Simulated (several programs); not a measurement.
# GeTe2Pb (ordering on rocksalt) from semi-empirical methods to plane-wave DFT

An ordered 4-atom cell of GeTe2Pb on the rocksalt lattice (R-3m), relaxed with r2SCAN in the unnamed code, was computed with several methods. Space group R-3m (No. 166), trigonal; conventional cell a = 4.405 Å, c = 21.877 Å, 30.64 Å³ an atom. Around Ge lie 6 Te at 3.02 Å; around Pb lie 6 Te at 3.24 Å; around Te lie 3 Ge at 3.02 Å and 3 Pb at 3.24 Å. No spin polarisation. The prototype was imposed, so other structures may be more stable.

```cif
data_structure
_symmetry_space_group_name_H-M 'R-3m:H'
_symmetry_Int_Tables_number 166
_cell_length_a 4.4052
_cell_length_b 4.4052
_cell_length_c 21.8774
_cell_angle_alpha 90.000
_cell_angle_beta 90.000
_cell_angle_gamma 120.000
_cell_volume 367.67
loop_
_atom_site_label
_atom_site_type_symbol
_atom_site_symmetry_multiplicity
_atom_site_Wyckoff_symbol
_atom_site_fract_x
_atom_site_fract_y
_atom_site_fract_z
_atom_site_occupancy
Ge1 Ge 3 a 0.00000 0.00000 0.00000 1
Pb1 Pb 3 b 0.66667 0.33333 0.83333 1
Te1 Te 6 c 0.33333 0.66667 0.92529 1
```

Gaps and times are for a single point on this cell; volume and bulk modulus come from each method's own relaxation or energy curve at fixed shape, which is too stiff where a cell has free coordinates or axes. Times are rough, from shared hosts (Arm Neoverse V1; Arm Neoverse V2), and each method has its own mesh and cell size. A dagger marks a closed or tiny gap in a crystal that DFT finds insulating: a failure of the method or a wrong SCF state. A double dagger marks a value from a curve with shape and coordinates held. A star marks a curve whose lowest point is an end point. PM6 (MOPAC), PM7 (MOPAC), GFN1-xTB (tblite), GFN2-xTB (tblite) treat a cluster of cells at its zone centre, which samples few k points: where these miss a band edge, the gap comes out too large for that reason alone. Gaps from k meshes are read at a limited set of points (mesh, symmetry points, PBE's band edges), so each method's own least gap may be somewhat smaller. xTB and the PM methods were fitted mostly to molecules, and can miss a solid's gap by electronvolts. Minimal bases can be far off for gaps. Times of the plane-wave ladder aren't listed, since it ran on unlike processors and cards. GLLB-SC's gap includes the derivative discontinuity. G0W0 is at finite bands, cutoff and mesh. d marks a direct gap, i an indirect one (no mark: not told apart), a dash a value that wasn't computed or didn't pass its checks.

| method | kind | gap (eV) | own volume (Å³/atom) | bulk modulus (GPa) | atoms computed | processor time |
| --- | --- | --- | --- | --- | --- | --- |
| light PBE (260 eV and a coarse mesh) | light plane-wave | 0.64 i | – | – | 4 | 2.8 s |
| PM6 (MOPAC) | semi-empirical | 2.75 | – | – | cluster | – |
| PBE/single zeta (GPAW) | small basis | 0.62 d | – | – | 4 | – |
| PM7 (MOPAC) | semi-empirical | 5.74 | 27.69*‡ | – | cluster | – |
| GFN1-xTB (tblite) | tight binding | 0.12† | – | – | cluster | – |
| GFN2-xTB (tblite) | tight binding | 0.71 | – | – | cluster | – |
| PBE | semilocal | 0.63 i | 31.13 | – | 4 | – |
| PBE/SZV (CP2K) | small basis | 0.80 d | 33.13‡ | – | 4 | – |
| PBE/DZVP (CP2K) | small basis | 0.60 i | 31.41‡ | – | 4 | – |
| r2SCAN | semilocal | 0.80 i | 30.64 | – | 4 | – |
| GLLB-SC (GPAW) | model potential | 1.18 | – | – | 4 | – |
| G0W0@PBE (140 eV screening cutoff) | many-body | 0.80 | – | – | 4 | – |

Against r2SCAN (0.80 eV) and with closed or daggered gaps left aside, the nearest gap at the points sampled is that of PBE/SZV (CP2K) (0.00 eV) and the farthest that of PM7 (MOPAC) (+4.94 eV). r2SCAN is only a yardstick of convenience: semilocal gaps usually lie below measured ones, which GLLB-SC and hybrids aim to mend.

Volumes against r2SCAN's: PBE +1.6 %.

Spin-orbit coupling is left out, which matters wherever the heavy atoms make up the band edges.
